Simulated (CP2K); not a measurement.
# SiF4 (silicon tetrafluoride): a chain of runs, part 3 of 4

CP2K 2026.2. Earlier steps stand in the parts before.

## (4) The doublet cation: energy and forces at UPBE0-D3(0)/6-31+G(d) (spherical functions, ngrids 4, three body dispersion yes) (run 3)

File calc.inp:

```
&GLOBAL
  PROJECT calc
  RUN_TYPE ENERGY_FORCE
  PRINT_LEVEL MEDIUM
&END GLOBAL

&FORCE_EVAL
  METHOD QUICKSTEP
  &DFT
    BASIS_SET_FILE_NAME ./6_31pgs.basis
    POTENTIAL_FILE_NAME POTENTIAL
    CHARGE 1
    MULTIPLICITY 2
    SPIN_POLARIZED T
    &QS
      METHOD GAPW
      EPS_DEFAULT 1.0E-10
    &END QS
    &MGRID
      CUTOFF 220
      REL_CUTOFF 50
      NGRIDS 4
    &END MGRID
    &POISSON
      PERIODIC NONE
      POISSON_SOLVER MULTIPOLE
    &END POISSON
    &SCF
      SCF_GUESS ATOMIC
      EPS_SCF 1.0E-06
      MAX_SCF 80
      ADDED_MOS 3
      LEVEL_SHIFT 0.3
      &DIAGONALIZATION
        ALGORITHM STANDARD
      &END DIAGONALIZATION
      &MIXING
        METHOD DIRECT_P_MIXING
        ALPHA 0.4
      &END MIXING
    &END SCF
    &XC
      &XC_FUNCTIONAL
        &PBE
          SCALE_X 0.75
          SCALE_C 1.0
        &END PBE
      &END XC_FUNCTIONAL
      &HF
        FRACTION 0.25
        &SCREENING
          EPS_SCHWARZ 1.0E-09
        &END SCREENING
        &MEMORY
          MAX_MEMORY 1750
        &END MEMORY
      &END HF
      &VDW_POTENTIAL
        POTENTIAL_TYPE PAIR_POTENTIAL
        &PAIR_POTENTIAL
          TYPE DFTD3
          PARAMETER_FILE_NAME dftd3.dat
          REFERENCE_FUNCTIONAL PBE0
          R_CUTOFF 15
          CALCULATE_C9_TERM T
        &END PAIR_POTENTIAL
      &END VDW_POTENTIAL
    &END XC
    &PRINT
      &MOMENTS
        PERIODIC F
        REFERENCE COM
        MAX_MOMENT 1
      &END MOMENTS
      &MO ON
        ENERGIES T
        OCCUPATION_NUMBERS T
        NDIGITS 6
        &EACH
          QS_SCF 0
        &END EACH
        ADD_LAST NUMERIC
      &END MO
      &HIRSHFELD OFF
      &END HIRSHFELD
    &END PRINT
  &END DFT
  &SUBSYS
    &CELL
      ABC 10.5 10.1 10.5
      PERIODIC NONE
    &END CELL
    &COORD
      F      5.177719     4.159823     6.500728
      Si     5.032809     4.961771     5.145447
      F      3.972470     6.120575     5.329237
      F      4.549597     3.981756     4.002154
      F      6.431331     5.584811     4.749348
    &END COORD
    &TOPOLOGY
      &CENTER_COORDINATES
      &END CENTER_COORDINATES
    &END TOPOLOGY
    &KIND F
      BASIS_SET 6-31pGs
      POTENTIAL ALL
    &END KIND
    &KIND Si
      BASIS_SET 6-31pGs
      POTENTIAL ALL
    &END KIND
  &END SUBSYS
  &PRINT
    &FORCES ON
    &END FORCES
  &END PRINT
&END FORCE_EVAL
```

Launch:

```bash
OMP_NUM_THREADS=2 cp2k.psmp -i calc.inp -o calc.out
```

Log:

```text
CP2K| version string:                                       CP2K version 2026.2
 CP2K| Input file name                                                  calc.inp

 GLOBAL| Basis set file name                                     ./6_31pgs.basis
 GLOBAL| Potential file name                                           POTENTIAL
 GLOBAL| Coordinate file name                                      __STD_INPUT__
 GLOBAL| Method name                                                        CP2K
 GLOBAL| Project name                                                       calc
 GLOBAL| Run type                                                   ENERGY_FORCE
 GLOBAL| FFT library                                                       FFTW3
 GLOBAL| Diagonalization library                                       ScaLAPACK
 GLOBAL| Global print level                                               MEDIUM
 GLOBAL| Total number of message passing processes                             1
 GLOBAL| Number of threads for this process                                    2
 GLOBAL| CPU model name                                                  UNKNOWN

 CELL| Volume [angstrom^3]:                                          1113.525000
 CELL| Vector a [angstrom]:      10.500     0.000     0.000   |a| =    10.500000
 CELL| Vector b [angstrom]:       0.000    10.100     0.000   |b| =    10.100000
 CELL| Vector c [angstrom]:       0.000     0.000    10.500   |c| =    10.500000
 CELL| Angle (b,c), alpha [degree]:                                    90.000000
 CELL| Angle (a,c), beta  [degree]:                                    90.000000
 CELL| Angle (a,b), gamma [degree]:                                    90.000000
 CELL| Numerically orthorhombic:                                             YES
 CELL| Periodicity                                                          NONE

 GENERATE|  Preliminary Number of Bonds generated:                             0
 GENERATE|  Achieved consistency in connectivity generation.

 PW_GRID| Information for grid number                                          1
 PW_GRID| Cutoff [a.u.]                                                     28.9
 PW_GRID| spherical cutoff:                                                   NO
 PW_GRID|   Bounds   1              0      49                Points:          50
 PW_GRID|   Bounds   2              0      49                Points:          50
 PW_GRID|   Bounds   3              0      49                Points:          50
 PW_GRID| Volume element (a.u.^3)  0.6012E-01     Volume (a.u.^3)      7514.4393
 PW_GRID| Grid span                                                    HALFSPACE

 DFT| Spin unrestricted (spin-polarized) Kohn-Sham calculation               UKS
 DFT| Multiplicity                                                             2
 DFT| Number of spin states                                                    2
 DFT| Charge                                                                   1
 DFT| Self-interaction correction (SIC)                                       NO
 DFT| Cutoffs: density                                              1.000000E-10
 DFT|          gradient                                             1.000000E-10
 DFT|          tau                                                  1.000000E-10
 DFT|          cutoff_smoothing_range                               0.000000E+00
 DFT| XC density smoothing                                                  NONE
 DFT| XC derivatives                                                          PW

 FUNCTIONAL| PBE:

 vdW POTENTIAL|                                                   Pair Potential
 vdW POTENTIAL|          DFT-D3 (Version 3.1)
 vdW POTENTIAL|          Potential Form: S. Grimme et al, JCP 132: 154104 (2010)
 vdW POTENTIAL|          Zero Damping
 vdW POTENTIAL|          Cutoff Radius [Bohr]:                             28.35
 vdW POTENTIAL|          s6 Scaling Factor:                               1.0000
 vdW POTENTIAL|          sr6 Scaling Factor:                              1.2870
 vdW POTENTIAL|          s8 Scaling Factor:                               0.9280
 vdW POTENTIAL|          Cutoff for CN calculation:                   0.1000E-05

 QS| Method:                                                                GAPW
 QS| Density plane wave grid type                        NON-SPHERICAL FULLSPACE
 QS| Number of grid levels:                                                    4
 QS| Density cutoff [a.u.]:                                                110.0
 QS| Multi grid cutoff [a.u.]: 1) grid level                               110.0
 QS|                           2) grid level                                36.7
 QS|                           3) grid level                                12.2
 QS|                           4) grid level                                 4.1
 QS| Grid level progression factor:                                          3.0
 QS| Relative density cutoff [a.u.]:                                        25.0
 QS| Interaction thresholds: eps_pgf_orb:                                1.0E-05
 QS|                         eps_filter_matrix:                          0.0E+00
 QS|                         eps_core_charge:                            1.0E-12
 QS|                         eps_rho_gspace:                             1.0E-10
 QS|                         eps_rho_rspace:                             1.0E-10
 QS|                         eps_gvg_rspace:                             1.0E-05
 QS|                         eps_ppl:                                    1.0E-02
 QS|                         eps_ppnl:                                   1.0E-07
[... 180 lines left out ...]
  Decoupling Energy:                                               0.0880551799
[... 4 lines left out ...]
  Decoupling Energy:                                               0.0865276842
[... 3 lines left out ...]
  Decoupling Energy:                                               0.0858931284
[... 3 lines left out ...]
  Decoupling Energy:                                               0.0859209330
[... 3 lines left out ...]
  Decoupling Energy:                                               0.0859754764
[... 3 lines left out ...]
  Decoupling Energy:                                               0.0859765264
[... 3 lines left out ...]
  Decoupling Energy:                                               0.0859741571
[... 3 lines left out ...]
  Decoupling Energy:                                               0.0859731838
[... 3 lines left out ...]
  Decoupling Energy:                                               0.0859710835
[... 3 lines left out ...]
  Decoupling Energy:                                               0.0859697898
[... 3 lines left out ...]
  Decoupling Energy:                                               0.0859689183
[... 3 lines left out ...]
  Decoupling Energy:                                               0.0859684360
[... 3 lines left out ...]
  Decoupling Energy:                                               0.0859683842
[... 3 lines left out ...]
  Decoupling Energy:                                               0.0859680764
[... 3 lines left out ...]
  Decoupling Energy:                                               0.0859676131
[... 3 lines left out ...]
  Decoupling Energy:                                               0.0859667500
[... 3 lines left out ...]
  Decoupling Energy:                                               0.0859662314
[... 3 lines left out ...]
  Decoupling Energy:                                               0.0859658110
[... 3 lines left out ...]
  Decoupling Energy:                                               0.0859654916
[... 3 lines left out ...]
  Decoupling Energy:                                               0.0859647042
[... 3 lines left out ...]
  Decoupling Energy:                                               0.0859641036
[... 3 lines left out ...]
  Decoupling Energy:                                               0.0859636291
[... 3 lines left out ...]
  Decoupling Energy:                                               0.0859632647
[... 3 lines left out ...]
  Decoupling Energy:                                               0.0859633097
[... 3 lines left out ...]
  Decoupling Energy:                                               0.0859629556
[... 3 lines left out ...]
  Decoupling Energy:                                               0.0859624325
[... 3 lines left out ...]
  Decoupling Energy:                                               0.0859618942
[... 3 lines left out ...]
  Decoupling Energy:                                               0.0859612218
[... 3 lines left out ...]
  Decoupling Energy:                                               0.0859614248
[... 3 lines left out ...]
  Decoupling Energy:                                               0.0859595308
[... 3 lines left out ...]
  Decoupling Energy:                                               0.0859590484
[... 1 line left out ...]
  Decoupling Energy:                                               0.0859589241
    62 DIIS/Diag.  0.69E-03    0.7     0.00050174      -688.0524847058 -2.57E-05
  Decoupling Energy:                                               0.0859586004
    63 DIIS/Diag.  0.66E-03    0.7     0.00061409      -688.0524987026 -1.40E-05
  Decoupling Energy:                                               0.0859583061
    64 DIIS/Diag.  0.66E-03    0.7     0.00152264      -688.0525139299 -1.52E-05
  Decoupling Energy:                                               0.0859581651
    65 DIIS/Diag.  0.11E-02    0.7     0.00111250      -688.0525473761 -3.34E-05
  Decoupling Energy:                                               0.0859577849
    66 DIIS/Diag.  0.12E-02    0.7     0.00052237      -688.0525765661 -2.92E-05
  Decoupling Energy:                                               0.0859571002
    67 DIIS/Diag.  0.72E-03    0.7     0.00049302      -688.0525783328 -1.77E-06
  Decoupling Energy:                                               0.0859568898
    68 DIIS/Diag.  0.67E-03    0.7     0.00060346      -688.0525880817 -9.75E-06
  Decoupling Energy:                                               0.0859567273
    69 DIIS/Diag.  0.63E-03    0.7     0.00035190      -688.0526031191 -1.50E-05
  Decoupling Energy:                                               0.0859564722
    70 DIIS/Diag.  0.64E-03    0.7     0.00114323      -688.0526111705 -8.05E-06
  Decoupling Energy:                                               0.0859565858
    71 DIIS/Diag.  0.81E-03    0.7     0.00072404      -688.0526353977 -2.42E-05
  Decoupling Energy:                                               0.0859562899
    72 DIIS/Diag.  0.83E-03    0.7     0.00045622      -688.0526546382 -1.92E-05
  Decoupling Energy:                                               0.0859558548
    73 DIIS/Diag.  0.59E-03    0.7     0.00053938      -688.0526670621 -1.24E-05
  Decoupling Energy:                                               0.0859555718
    74 DIIS/Diag.  0.58E-03    0.7     0.00034405      -688.0526795999 -1.25E-05
  Decoupling Energy:                                               0.0859553073
    75 DIIS/Diag.  0.58E-03    0.7     0.00045073      -688.0526880816 -8.48E-06
  Decoupling Energy:                                               0.0859551462
    76 DIIS/Diag.  0.56E-03    0.7     0.00040951      -688.0526988627 -1.08E-05
  Decoupling Energy:                                               0.0859549762
    77 DIIS/Diag.  0.56E-03    0.7     0.00076335      -688.0527082445 -9.38E-06
  Decoupling Energy:                                               0.0859548783
    78 DIIS/Diag.  0.56E-03    0.7     0.00048418      -688.0527244216 -1.62E-05
  Decoupling Energy:                                               0.0859546379
    79 DIIS/Diag.  0.55E-03    0.7     0.00076313      -688.0527363590 -1.19E-05
  Decoupling Energy:                                               0.0859544744
    80 DIIS/Diag.  0.55E-03    0.7     0.00043080      -688.0527520290 -1.57E-05

  Leaving inner SCF loop after reaching    80 steps.

  Electronic density on regular grids:        -31.6273076914       17.3726923086
  Core density on regular grids:               50.0000000000        0.0000000000
  Hard and soft densities (Lebedev):          -76.1422462058      -58.7695589512
  Total Rho_soft + Rho1_hard - Rho1_soft      -48.9999949460
  Total charge density (r-space):               1.0000050540
  Total Rho_soft + Rho0_soft (g-space):         1.0000043515

  Overlap energy of the core charge distribution:               0.00000019879816
  Self energy of the core charge distribution:               -543.91396598392032
  Core Hamiltonian energy:                                   -181.09195528776368
  Hartree energy:                                              69.74279002106390
  Exchange-correlation energy:                                -14.94650078442779
  Hartree-Fock Exchange energy:                               -15.04557709991527
  Dispersion energy:                                           -0.00117944931970

  GAPW| Exc from hard and soft atomic rho1:                   -31.95108202513282
  GAPW| local Eh = 1 center integrals:                         29.15471838157355

  Total energy:                                              -688.05275202904397

 *******************************************************************************
 *   ___                                                                       *
 *  /   \                                                                      *
 * [ABORT]                                                                     *
 *  \___/     SCF run NOT converged. To continue the calculation regardless,   *
 *    |             please set the keyword IGNORE_CONVERGENCE_FAILURE.         *
 *  O/|                                                                        *
 * /| |                                                                        *
 * / \                                                            qs_scf.F:702 *
 *******************************************************************************

 ===== Routine Calling Stack =====

            4 scf_env_do_scf
            3 qs_energies
            2 qs_forces
            1 CP2K

Program received signal SIGABRT: Process abort signal.
```

Run time: 57 s. Hardware: 2 threads of Arm Neoverse V2, shared host; peak memory 0.79 GiB.

The run stopped without converging.

## (5) The doublet cation: energy and forces at UPBE0-D3(0)/6-31+G(d) (spherical functions, ngrids 4, three body dispersion yes) (run 4)

File run.inp:

```
&GLOBAL
    PROJECT run
    RUN_TYPE ENERGY_FORCE
    PRINT_LEVEL MEDIUM
&END

&FORCE_EVAL
    METHOD QUICKSTEP
    &DFT
        BASIS_SET_FILE_NAME ./6_31pgs.basis
        POTENTIAL_FILE_NAME POTENTIAL
        CHARGE 1
        MULTIPLICITY 2
        UNRESTRICTED_KOHN_SHAM T
        # Quickstep
        &QS
            METHOD GAPW
            EPS_DEFAULT 1.0E-10
        &END
        &MGRID
            CUTOFF 220
            REL_CUTOFF 50
            NGRIDS 4
        &END
        &POISSON
            PERIODIC NONE
            POISSON_SOLVER MULTIPOLE
        &END
        &SCF
            SCF_GUESS ATOMIC
            EPS_SCF 1.0E-06
            MAX_SCF 40
            &OT
                MINIMIZER CG
                PRECONDITIONER FULL_ALL
            &END
            &OUTER_SCF
                EPS_SCF 1.0E-06
                MAX_SCF 5
            &END
        &END
        &XC
            &XC_FUNCTIONAL
                &PBE
                    SCALE_X 0.75
                    SCALE_C 1.0
                &END
            &END
            # exact exchange
            &HF
                FRACTION 0.25
                &SCREENING
                    EPS_SCHWARZ 1.0E-09
                &END
                &MEMORY
                    MAX_MEMORY 1750
                &END
            &END
            &VDW_POTENTIAL
                POTENTIAL_TYPE PAIR_POTENTIAL
                &PAIR_POTENTIAL
                    TYPE DFTD3
                    PARAMETER_FILE_NAME dftd3.dat
                    REFERENCE_FUNCTIONAL PBE0
                    R_CUTOFF 15
                    CALCULATE_C9_TERM T
                &END
            &END
        &END
        &PRINT
            &MOMENTS
                PERIODIC F
                REFERENCE COM
                MAX_MOMENT 1
            &END
            &MO_CUBES
                NLUMO 2
                NHOMO -1
                WRITE_CUBE F
            &END
            &HIRSHFELD OFF
            &END
        &END
    &END
    &SUBSYS
        # box in angstrom
        &CELL
            ABC 10.5 10.1 10.5
            PERIODIC NONE
        &END
        &COORD
            F      5.177719     4.159823     6.500728
            Si     5.032809     4.961771     5.145447
            F      3.972470     6.120575     5.329237
            F      4.549597     3.981756     4.002154
            F      6.431331     5.584811     4.749348
        &END
        &TOPOLOGY
            &CENTER_COORDINATES
            &END
        &END
        &KIND F
            BASIS_SET 6-31pGs
            POTENTIAL ALL
        &END
        &KIND Si
            BASIS_SET 6-31pGs
            POTENTIAL ALL
        &END
    &END
    # extra output
    &PRINT
        &FORCES ON
        &END
    &END
&END
```

Launch:

```bash
OMP_NUM_THREADS=2 cp2k.psmp run.inp > run.out
```

Log, shortened:

```text
[...]
 FUNCTIONAL| PBE:
[...]
 QS| Method:                                                                GAPW
[...]
 QS| Density cutoff [a.u.]:                                                110.0
[...]
 QS| Relative density cutoff [a.u.]:                                        25.0
[...]
                             - Atoms:                                          5
[...]
                             - Spherical basis functions:                     94
[...]
 Number of electrons:                                                         25
[...]
  *** SCF run converged in    31 steps ***
[...]
  Overlap energy of the core charge distribution:               0.00000019879816
  Self energy of the core charge distribution:               -543.91396598392032
  Core Hamiltonian energy:                                   -181.09192574499491
  Hartree energy:                                              69.74229301961570
  Exchange-correlation energy:                                -14.94645932198095
  Hartree-Fock Exchange energy:                               -15.04536688062744
  Dispersion energy:                                           -0.00117944931970
[...]
 ENERGY| Total FORCE_EVAL ( QS ) energy [hartree]           -688.053038689044001
[...]
```

Run time: 90 s. Hardware: 2 threads of Arm Neoverse V2, shared host; peak memory 0.8 GiB.

(Continued in part 4 of 4.)
